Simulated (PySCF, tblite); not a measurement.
# C5H9F3SeSi: geometry, infrared bands and NMR shifts

Wanted: the infrared bands and NMR shifts of C5H9F3SeSi (`C=C[SiH2]C[Se]CC(F)(F)F`), by calculation.

Computed with tblite 0.8.0 and PySCF 2.14.0, with density-fitted response routines of our own, on a single molecule in the gas phase. Atoms are numbered from 0 throughout.

**1. The starting structure**

19 atoms, charge 0, multiplicity 1; geometry from: force field or distance geometry start.

Bonds of the start (Å): C0–C1 1.32, C1–Si2 1.84, Si2–C3 1.83, C3–Se4 1.91, Se4–C5 1.96, C5–C6 1.52, C6–F7 1.37, C6–F8 1.39, C6–F9 1.40, C0–H10 1.09, C0–H11 1.11, C1–H12 1.07, Si2–H13 1.48, Si2–H14 1.50, C3–H15 1.13, C3–H16 1.14, C5–H17 1.11, C5–H18 1.12.

**2. Geometry optimisation with GFN2-xTB**

The job: settings as JSON, then the geometry in Å.

```
{"job": {"kind": "relax", "xc": "GFN2-xTB", "basis": "xTB"}, "charge": 0, "multiplicity": 1}
C     -3.367200     0.522400    -1.213400
C     -2.621000    -0.483300    -0.783500
Si    -1.924100    -0.529500     0.919000
C     -0.098700    -0.397100     1.010000
Se     0.828200    -0.757300    -0.626500
C      2.727600    -0.516700    -0.219000
C      3.038800     0.972700    -0.315500
F      2.766400     1.395600    -1.584600
F      4.400000     1.134700    -0.111600
F      2.295800     1.666800     0.643700
H     -3.610500     1.362600    -0.561500
H     -3.783300     0.525600    -2.238200
H     -2.406900    -1.308100    -1.435600
H     -2.426700    -1.698200     1.667700
H     -2.465400     0.655700     1.669800
H      0.180900     0.600000     1.465400
H      0.254100    -1.190300     1.744400
H      3.369800    -1.122700    -0.888200
H      2.832300    -0.823600     0.850100
```

On the command line:

```console
$ OMP_NUM_THREADS=1 python probes_run.py task.json out
```

The driver reads the jobs from task.json and runs them one after another.

Standard output:

```text
step      E/eV     max force
  0    -934.10824    3.160
  1    -934.46095    1.550
  2    -934.58554    0.645
  3    -934.61926    0.448
  4    -934.64492    0.312
  5    -934.65569    0.308
  6    -934.66689    0.247
  7    -934.67554    0.231
  8    -934.68114    0.163
  9    -934.68448    0.133
 10    -934.68741    0.174
 11    -934.69007    0.183
 12    -934.69279    0.138
 13    -934.69539    0.191
 14    -934.69790    0.182
 15    -934.69990    0.114
 16    -934.70132    0.085
 17    -934.70258    0.093
 18    -934.70417    0.143
 19    -934.70636    0.192
 20    -934.70872    0.156
 21    -934.71044    0.088
 22    -934.71159    0.080
 23    -934.71275    0.132
 24    -934.71412    0.144
 25    -934.71546    0.085
 26    -934.71661    0.074
 27    -934.71771    0.095
 28    -934.71890    0.137
 29    -934.72008    0.111
 30    -934.72102    0.063
 31    -934.72173    0.058
 32    -934.72245    0.092
 33    -934.72321    0.096
 34    -934.72388    0.058
 35    -934.72447    0.066
 36    -934.72513    0.084
 37    -934.72599    0.122
 38    -934.72685    0.104
 39    -934.72746    0.055
 40    -934.72783    0.060
 41    -934.72822    0.069
 42    -934.72878    0.093
 43    -934.72941    0.077
 44    -934.72992    0.055
 45    -934.73031    0.050
 46    -934.73070    0.059
 47    -934.73113    0.060
 48    -934.73149    0.035
 49    -934.73173    0.034
 50    -934.73189    0.030
 51    -934.73204    0.029
 52    -934.73219    0.027
 53    -934.73235    0.028
 54    -934.73248    0.028
 55    -934.73257    0.022
 56    -934.73264    0.019
 57    -934.73271    0.022
 58    -934.73279    0.030
 59    -934.73289    0.037
 60    -934.73301    0.033
 61    -934.73316    0.038
 62    -934.73338    0.042
 63    -934.73372    0.063
 64    -934.73417    0.080
 65    -934.73464    0.060
 66    -934.73501    0.049
 67    -934.73530    0.044
 68    -934.73562    0.059
 69    -934.73601    0.063
 70    -934.73641    0.050
 71    -934.73676    0.049
 72    -934.73705    0.039
 73    -934.73735    0.051
 74    -934.73768    0.044
 75    -934.73803    0.039
 76    -934.73835    0.061
 77    -934.73872    0.062
 78    -934.73923    0.051
 79    -934.73979    0.060
 80    -934.74035    0.059
 81    -934.74102    0.058
 82    -934.74173    0.057
 83    -934.74259    0.070
 84    -934.74354    0.088
 85    -934.74449    0.077
 86    -934.74434    0.149
 87    -934.74571    0.065
 88    -934.74625    0.045
 89    -934.74707    0.036
 90    -934.74760    0.048
 91    -934.74798    0.044
 92    -934.74829    0.042
 93    -934.74859    0.039
 94    -934.74899    0.042
 95    -934.74942    0.041
 96    -934.74964    0.030
 97    -934.74979    0.029
 98    -934.74990    0.025
 99    -934.75005    0.029
100    -934.75020    0.024
101    -934.75031    0.023
102    -934.75037    0.020
103    -934.75042    0.017
104    -934.75047    0.017
105    -934.75055    0.021
106    -934.75061    0.027
107    -934.75072    0.025
108    -934.75083    0.022
109    -934.75093    0.023
110    -934.75101    0.024
111    -934.75110    0.025
112    -934.75121    0.028
113    -934.75132    0.024
114    -934.75142    0.021
115    -934.75150    0.021
116    -934.75158    0.019
117    -934.75166    0.021
118    -934.75175    0.019
119    -934.75184    0.022
120    -934.75193    0.025
121    -934.75203    0.027
122    -934.75213    0.024
123    -934.75225    0.029
124    -934.75237    0.031
125    -934.75244    0.020
126    -934.75249    0.015
127    -934.75252    0.014
128    -934.75256    0.012
129    -934.75260    0.014
130    -934.75265    0.015
131    -934.75267    0.015
132    -934.75270    0.014
133    -934.75273    0.012
134    -934.75278    0.018
135    -934.75286    0.020
136    -934.75293    0.022
137    -934.75299    0.020
138    -934.75303    0.017
139    -934.75307    0.013
140    -934.75311    0.017
141    -934.75316    0.020
142    -934.75322    0.019
143    -934.75327    0.020
144    -934.75333    0.018
145    -934.75337    0.014
146    -934.75342    0.015
147    -934.75347    0.013
148    -934.75351    0.015
149    -934.75355    0.017
150    -934.75359    0.018
151    -934.75364    0.018
152    -934.75371    0.016
153    -934.75378    0.016
154    -934.75384    0.020
155    -934.75388    0.020
156    -934.75393    0.017
157    -934.75399    0.017
158    -934.75404    0.014
159    -934.75408    0.016
160    -934.75411    0.016
161    -934.75413    0.011
162    -934.75414    0.006
```

The steps of the relaxation: (not every step is listed)

| step | energy from step 0 (eV) | largest force (eV/Å) |
| --- | --- | --- |
| 0 | 0.0000 | 3.1605 |
| 1 | -0.3527 | 1.5497 |
| 2 | -0.4773 | 0.6448 |
| 3 | -0.5110 | 0.4475 |
| 4 | -0.5367 | 0.3119 |
| 5 | -0.5475 | 0.3080 |
| 6 | -0.5586 | 0.2469 |
| 7 | -0.5673 | 0.2312 |
| 8 | -0.5729 | 0.1632 |
| 22 | -0.6033 | 0.0795 |
| 36 | -0.6169 | 0.0835 |
| 50 | -0.6236 | 0.0303 |
| 64 | -0.6259 | 0.0798 |
| 78 | -0.6310 | 0.0505 |
| 92 | -0.6400 | 0.0415 |
| 106 | -0.6424 | 0.0266 |
| 120 | -0.6437 | 0.0253 |
| 134 | -0.6445 | 0.0185 |
| 148 | -0.6453 | 0.0152 |
| 157 | -0.6458 | 0.0171 |
| 158 | -0.6458 | 0.0144 |
| 159 | -0.6458 | 0.0162 |
| 160 | -0.6459 | 0.0158 |
| 161 | -0.6459 | 0.0114 |
| 162 | -0.6459 | 0.0064 |

Distances of close pairs at the start and the end, largest changes first:

| bond | before (Å) | after (Å) | change (Å) |
| --- | --- | --- | --- |
| Si2–C3 | 1.832 | 1.917 | +0.085 |
| C6–F9 | 1.398 | 1.341 | -0.057 |
| C3–H16 | 1.137 | 1.089 | -0.048 |
| C3–Se4 | 1.915 | 1.959 | +0.044 |
| C3–H15 | 1.131 | 1.089 | -0.043 |
| C1–Si2 | 1.840 | 1.881 | +0.041 |
| C6–F8 | 1.386 | 1.347 | -0.038 |
| Si2–H14 | 1.504 | 1.466 | -0.037 |

The next job starts from the end point, and lists it.

**3. Infrared spectrum with GFN2-xTB**

The job: settings as JSON, then the geometry in Å.

```
{"job": {"kind": "ir", "xc": "GFN2-xTB", "basis": "xTB"}, "charge": 0, "multiplicity": 1}
C     -3.671277     0.449524    -1.126892
C     -2.562229    -0.201136    -0.811912
Si    -1.943540    -0.546346     0.930895
C     -0.072918    -0.127582     0.971909
Se     0.805227    -0.814965    -0.638367
C      2.677406    -0.633918    -0.073652
C      3.154305     0.772001    -0.310305
F      3.048694     1.133121    -1.594359
F      4.448520     0.933905     0.027761
F      2.468315     1.678427     0.401658
H     -4.329333     0.841463    -0.368015
H     -3.973638     0.623293    -2.148331
H     -1.929110    -0.572432    -1.615849
H     -2.095314    -1.970248     1.260183
H     -2.597531     0.297173     1.936303
H      0.102227     0.945736     1.019842
H      0.409770    -0.603364     1.824716
H      3.279693    -1.313378    -0.677187
H      2.770930    -0.882023     0.984140
```

Standard output:

```text
mode    cm-1     km/mol
  1      18.3      0.29
  2      25.0      0.38
  3      46.0      0.28
  4      60.7      1.01
  5      73.2      0.62
  6     108.3      0.94
  7     119.7      2.23
  8     144.3      2.97
  9     197.4      2.75
 10     284.1     11.99
 11     297.8      0.91
 12     332.6      1.17
 13     434.9     15.60
 14     463.6      4.90
 15     470.9      8.02
 16     497.0     17.29
 17     539.0     64.03
 18     566.4     48.85
 19     605.3     16.33
 20     638.1     28.97
 21     685.3    121.12
 22     694.3     44.91
 23     726.2     37.36
 24     756.4    273.41
 25     767.4    163.96
 26     802.9     63.31
 27     821.9     11.58
 28     922.8     16.50
 29     984.6    157.26
 30    1005.9      5.56
 31    1021.1     28.04
 32    1024.4    272.50
 33    1033.4     50.00
 34    1127.0      9.56
 35    1161.3    136.49
 36    1167.9     64.95
 37    1202.1    157.90
 38    1263.8      1.13
 39    1389.2     11.94
 40    1412.8     10.81
 41    1413.7      9.07
 42    1666.4     17.55
 43    2212.9    266.96
 44    2237.9    309.06
 45    2969.9     18.87
 46    2972.6     67.47
 47    2980.5      5.37
 48    2984.3     13.90
 49    2996.6      4.18
 50    3078.4     26.84
 51    3102.8     34.28
```

Which atoms move in the most intense modes:

| cm⁻¹ | km/mol | atoms |
| --- | --- | --- |
| 756 | 273.4 | H14 35 %, H13 31 %, Si2 17 % |
| 767 | 164.0 | Si2 22 %, H14 16 %, H13 16 %, C3 11 % |
| 985 | 157.3 | C6 28 %, H18 26 %, H17 23 %, F9 10 % |
| 1024 | 272.5 | C6 51 %, F8 16 %, H16 10 % |
| 1161 | 136.5 | C6 44 %, H18 34 %, H17 11 % |
| 1202 | 157.9 | C6 47 %, C5 26 %, H17 12 % |
| 2213 | 267.0 | H13 97 % |
| 2238 | 309.1 | H14 97 % |

**4. Shielding tensors: PBE0/pcSseg-1**

Same as in step 3 but for these lines:

```diff
@@ -1,2 +1,2 @@
-{"job": {"kind": "ir", "xc": "GFN2-xTB", "basis": "xTB"}, "charge": 0, "multiplicity": 1}
+{"job": {"kind": "nmr", "xc": "PBE0", "basis": "pcSseg-1"}, "charge": 0, "multiplicity": 1}
 C     -3.671277     0.449524    -1.126892
```

Level: GIAO PBE0/pcSseg-1 NMR shielding, non-relativistic, gas phase.

Standard output:

```text
coarse grid: 77792 points
cycle   1  E = -3185.1191196447  dE =  1.515e-01  |g| = 1.119e+00  |ddm| = 4.016e+00
cycle   2  E = -3184.9925267566  dE =  1.266e-01  |g| = 1.371e+00  |ddm| = 1.174e+00
cycle   3  E = -3185.2717057283  dE = -2.792e-01  |g| = 1.810e-01  |ddm| = 7.619e-01
cycle   4  E = -3185.2759415408  dE = -4.236e-03  |g| = 6.494e-02  |ddm| = 1.377e-01
cycle   5  E = -3185.2767246714  dE = -7.831e-04  |g| = 1.770e-02  |ddm| = 6.515e-02
cycle   6  E = -3185.2768031150  dE = -7.844e-05  |g| = 4.882e-03  |ddm| = 1.950e-02
cycle   7  E = -3185.2768085853  dE = -5.470e-06  |g| = 1.570e-03  |ddm| = 4.983e-03
final grid: 164200 points
cycle   8  E = -3185.2768793952  dE =  8.331e-07  |g| = 2.441e-03  |ddm| = 3.652e-03
cycle   9  E = -3185.2768768010  dE =  2.594e-06  |g| = 4.019e-03  |ddm| = 4.779e-03
cycle  10  E = -3185.2768809164  dE = -4.115e-06  |g| = 2.849e-04  |ddm| = 2.941e-03
cycle  11  E = -3185.2768809383  dE = -2.185e-08  |g| = 5.135e-05  |ddm| = 3.110e-04
cycle  12  E = -3185.2768809387  dE = -4.193e-10  |g| = 8.241e-06  |ddm| = 3.885e-05
converged SCF energy = -3185.2768809387

GIAO shielding tensors (ppm)
atom      isotropic    diamagn.    paramagn.     s11        s22        s33       span
  0 C       43.011     250.425    -207.413    -83.623     48.504    164.153    247.775
  1 C       48.604     263.865    -215.260    -71.361     38.172    179.002    250.363
  2 Si     395.512     881.055    -485.543    361.366    399.058    426.112     64.746
  3 C      168.345     255.511     -87.166    141.505    175.684    187.845     46.340
  4 Se    1636.239    3001.817   -1365.578   1377.683   1386.448   2144.586    766.903
  5 C      144.673     253.413    -108.740    131.656    141.406    160.957     29.301
  6 C       50.439     242.549    -192.109     43.041     50.396     57.881     14.841
  7 F      252.567     475.529    -222.962    169.616    249.828    338.257    168.641
  8 F      246.843     466.084    -219.241    156.120    243.616    340.793    184.673
  9 F      256.188     479.661    -223.472    177.549    253.477    337.539    159.990
 10 H       25.438      29.099      -3.661     21.448     24.718     30.149      8.701
 11 H       25.232      28.494      -3.262     21.474     24.447     29.775      8.302
 12 H       25.156      34.486      -9.329     21.155     22.553     31.760     10.605
 13 H       27.075      28.918      -1.842     23.451     25.575     32.199      8.748
 14 H       27.154      29.749      -2.595     23.636     25.104     32.722      9.086
 15 H       28.832      33.760      -4.928     21.519     29.508     35.469     13.949
 16 H       30.061      32.955      -2.894     23.919     28.812     37.451     13.532
 17 H       28.742      29.382      -0.640     22.617     27.522     36.086     13.469
 18 H       28.960      31.078      -2.118     23.458     28.416     35.007     11.548
```

Wall time 74 s (1 thread of Arm Neoverse V1, shared host); peak memory 1.2 GiB.

The references, computed at this level on geometries of the same kind, shield at (ppm): 1H TMS 31.72, 13C TMS 186.9, 29Si TMS 349.2, 19F CFCl3 170.9, 77Se Me2Se 1758. Their shielding less the atom's gives the shift. The references are single molecules in the gas phase, so shifts against H2O, NH3, PH3, H3PO4 or CFCl3 are not on the usual liquid scales and can be off by tens of ppm. Atoms listed in one row are averaged.

| atoms | environment | σ (ppm) | δ (ppm) |
| --- | --- | --- | --- |
| C0 | terminal =CH2 carbon | 43.0 | 143.9 |
| C1 | alkene CH | 48.6 | 138.3 |
| C6 | CF3 carbon | 50.4 | 136.5 |
| C5 | sp3 CH2 bonded to Se | 144.7 | 42.3 |
| C3 | sp3 CH2 bonded to Se and Si | 168.3 | 18.6 |
| H12 | hydrogen on an alkene CH | 25.16 | 6.56 |
| H11 | hydrogen on a terminal =CH2 carbon | 25.23 | 6.49 |
| H10 | hydrogen on a terminal =CH2 carbon | 25.44 | 6.28 |
| H13, H14 | hydrogen on a silicon bonded to 2 C | 27.11 | 4.60 |
| H17, H18 | hydrogen on an sp3 CH2 bonded to Se | 28.85 | 2.87 |
| H15, H16 | hydrogen on an sp3 CH2 bonded to Se and Si | 29.45 | 2.27 |
| Si2 | silicon bonded to 2 C, 2 H | 395.5 | -46.4 |
| Se4 | selenium bonded to 2 C | 1636 | 122 |
| F7, F8, F9 | fluorine of a CF3 group | 251.9 | -80.9 |

The run also stored atomic charges by several schemes (e):

| atoms | Mulliken | IAO | Hirshfeld | ESP fit |
| --- | --- | --- | --- | --- |
| C0 | -0.14 | -0.27 | -0.08 | -0.34 |
| C1 | -0.51 | -0.42 | -0.14 | -0.25 |
| Si2 | 0.74 | 0.77 | 0.33 | 0.51 |
| C3 | -0.58 | -0.65 | -0.18 | -0.75 |
| Se4 | -0.09 | 0.16 | 0.06 | -0.07 |
| C5 | -0.35 | -0.43 | -0.12 | -0.47 |
| C6 | 0.80 | 0.81 | 0.25 | 0.76 |
| F7, F8, F9 | -0.27 | -0.29 | -0.10 | -0.23 |

Mayer bond orders: C0–C1 2.01, C1–Si2 0.90, Si2–C3 0.85, C3–Se4 1.01, Se4–C5 1.04, C5–C6 0.97, C6–F7 1.01, C6–F8 0.99, C6–F9 0.99.

Orbitals, density, ELF and potential are computed afterwards from the orbital file.

Frontier orbitals at PBE0/pcSseg-1, with the share of their density that lies nearest to each atom:

| orbital | energy (eV) | lies on |
| --- | --- | --- |
| HOMO | -6.60 | Se4 79 % |
| LUMO | -0.54 | C0, C1 about 28 % each; H10, H11, H12 about 8 % each; Si2 6 % |

ELF in a plane through or near 6 of the atoms.

Values, 10 rows by 14 columns:
```
0.00 0.00 0.00 0.00 0.00 0.00 0.00 0.00 0.00 0.00 0.00 0.00 0.00 0.00
0.00 0.00 0.00 0.00 0.00 0.00 0.00 0.00 0.00 0.01 0.00 0.00 0.00 0.00
0.00 0.00 0.00 0.00 0.00 0.01 0.96 0.29 0.06 0.18 0.05 0.00 0.00 0.00
0.00 0.00 0.00 0.13 0.94 0.01 0.99 0.80 0.30 0.32 0.28 0.00 0.00 0.00
0.00 0.00 0.16 0.02 0.63 0.10 0.56 0.25 0.41 0.15 0.11 0.03 0.00 0.00
0.00 0.02 0.76 0.41 0.90 0.17 0.59 0.26 0.13 0.75 0.54 0.85 0.18 0.00
0.00 0.01 0.60 0.23 0.54 0.03 0.85 0.41 0.07 0.69 0.29 0.63 0.05 0.00
0.00 0.00 0.00 0.69 0.58 0.26 0.37 0.12 0.01 0.12 0.90 0.99 0.09 0.00
0.00 0.00 0.00 0.11 0.18 0.02 0.00 0.00 0.00 0.00 0.26 0.65 0.00 0.00
0.00 0.00 0.00 0.00 0.00 0.00 0.00 0.00 0.00 0.00 0.00 0.00 0.00 0.00
```
The map spans 14.1 Å across and 9.4 Å up, centred on the molecule. Atoms in the plane (x, y in Å): C0 (3.7, -1.1), Si2 (1.9, 1.1), C3 (0.0, 0.9), F7 (-3.0, -2.0), H11 (4.1, -2.1), H16 (-0.5, 1.9).

log10 of the density (e/Å³) in the same plane.

Ten even steps from ' ' (-4.0) to '@' (1.8):
```
                                                        
                                                        
                      ..........::::::::..              
                    ..::------::--------::..            
              ......::--======--========--::..          
            ::--------++****++++++++++++==--..          
          ..--========++**##**********++==--::          
      ..::--==++++++==++**####****@@##++==--::....      
      --======++**++++++**##%%****##**++====--::::      
    ::==++++++******++++********++******++++==--::..    
    ::++**##**####**++++****++==++************==--..    
    ::++**##**####**++++++++++====****######**++--::    
    ::==++******##**++++++++==--==++****%%@@**++--::    
      --====**##%%##++======------==++++**##**==--..    
      ..::==**##%%##++--------::::--====******==--..    
          --++****++==::::::......::----==++==--::      
          ::--======::..          ....::------::..      
            ::::::::..                ..::::::..        
                                                        
                                                        
```
The map spans 14.1 Å across and 9.4 Å up, centred on the molecule. Atoms in the plane (x, y in Å): C0 (3.7, -1.1), Si2 (1.9, 1.1), C3 (0.0, 0.9), F7 (-3.0, -2.0), H11 (4.1, -2.1), H16 (-0.5, 1.9).

On the surface of density 0.002 e/bohr³ the electrostatic potential runs from -0.85 V near F7 to 1.31 V near H18.

**5. Summary of results**

```
                                                                 quantity                                   value
                                strongest single infrared mode (GFN2-xTB)                   2238 cm⁻¹, 309 km/mol
                                             zero-point energy (GFN2-xTB)                           77.9 kcal/mol
                                   13C shifts against TMS (PBE0/pcSseg-1)     143.9, 138.3, 136.5, 42.3, 18.6 ppm
   1H shifts against TMS (PBE0/pcSseg-1, means over atoms taken as alike)  6.56, 6.49, 6.28, 4.60, 2.87, 2.27 ppm
                                  29Si shifts against TMS (PBE0/pcSseg-1)                               -46.4 ppm
                                77Se shifts against Me2Se (PBE0/pcSseg-1)                                 122 ppm
19F shifts against CFCl3 (PBE0/pcSseg-1, means over atoms taken as alike)                               -80.9 ppm
                                    surface potential, least and greatest                      -0.85 V and 1.31 V
```

In words: Relaxing lowered the energy by 0.646 eV in 162 steps; the close pair that moved most is Si2–C3, from 1.832 to 1.917 Å. No mode is imaginary among the 51: a minimum at this level. The strongest single mode, at 2238 cm⁻¹, moves mainly H14. Unscaled tight-binding wavenumbers are off by several per cent, some by more. Its intensities can rank the bands wrongly. The most deshielded carbon is C0 (terminal =CH2 carbon), at 143.9 ppm: the olefinic region. The most deshielded hydrogen is H12 (hydrogen on an alkene CH), at 6.56 ppm: attached to an sp2 carbon and in the plane of the double bond. At PBE0/pcSseg-1: Shielding is most anisotropic at Se4 (span 767 ppm, paramagnetic term -1366 ppm). At PBE0/pcSseg-1, counted by nearest atom on the grid, the HOMO lies on Se4 79 %, the LUMO on C0, C1 about 28 % each; H10, H11, H12 about 8 % each. Spin-orbit coupling is left out, which matters for shieldings and couplings at and beside the heavy atoms.
